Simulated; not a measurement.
Write a Python script for the program through its Python package that makes energies of removing a hydrogen of C2H5NOTe, SMILES C[Te]C(=N)O. Use (for the species named): Hartree-Fock, def2-SVP basis, multiplicity 1.

`c2h5note.xyz`
```text
10

C    -1.77120   -0.11160   -0.07400
Te   -0.44040    1.36070   -0.88130
C     1.14260    0.31300   -0.01010
N     1.84350   -0.62710   -0.64620
O     1.59070    0.64190    1.27030
H    -2.85100    0.22660   -0.38770
H    -1.72100   -0.07440    1.02520
H    -1.53990   -1.05770   -0.48810
H     1.47170   -0.88500   -1.56420
H     2.35810    0.16260    1.75900
```

The script, `run_bde.py`:
```python
"""X-H bond energies of C2H5NOTe without relaxation."""

import dft as az

params = {
    "basis": "def2-SVP",
    "functional": "HF",
}


def energy(molecule, charge=0, unpaired=0):
    calc = molecule.calculation().basis(gaussian=params["basis"]).functional(params["functional"])
    if charge:
        calc = calc.charge(charge)
    if unpaired:
        calc = calc.spin("collinear", total=unpaired)
    return calc.run(threads=1, backend="cpu").report["free_energy_ev"]

def without(molecule, index):
    rest = az.Crystal.molecule()
    for i, site in enumerate(molecule.cartesian_sites):
        if i != index:
            rest = rest.atom(site.symbol, site.position_ang)
    return rest

c2h5note = az.Crystal.molecule_from_extxyz("c2h5note.xyz")

whole = energy(c2h5note, 0)
hydrogen = energy(az.Crystal.molecule().atom("H", (0, 0, 0)), 0, 1)
print(f"E(molecule) = {whole:.5f} eV, E(H) = {hydrogen:.5f} eV")
for index in [7, 8, 9]:
    radical = energy(without(c2h5note, index), 0, 1)
    print(f"H{index}: homolysis {23.060548 * (radical + hydrogen - whole):.1f} kcal/mol")
```

```console
$ python run_bde.py
E(molecule) = -12917.71858 eV, E(H) = -13.58606 eV
H7: homolysis 89.1 kcal/mol
H8: homolysis 66.8 kcal/mol
H9: homolysis 66.7 kcal/mol
```

Total energies depend on the basis set; only differences at equal settings carry meaning. The geometry is a force-field or estimated start, not a minimum of this method, and the basis set is short of its limit. All parts are taken at fixed geometry, without zero-point energy. def2 sets replace the cores of elements past krypton by effective core potentials. The expectation value of S² is noticeably off S(S+1) in at least one run, so that state is spin-contaminated. Hartree-Fock leaves correlation out, so bond, atomisation and ionisation energies come out well too low. The spin-orbit lowering of heavy atoms is left out. Wall time of the script: 30 s on 1 thread of Arm Neoverse V2, with other jobs on the host, peak memory 0.4 GiB.
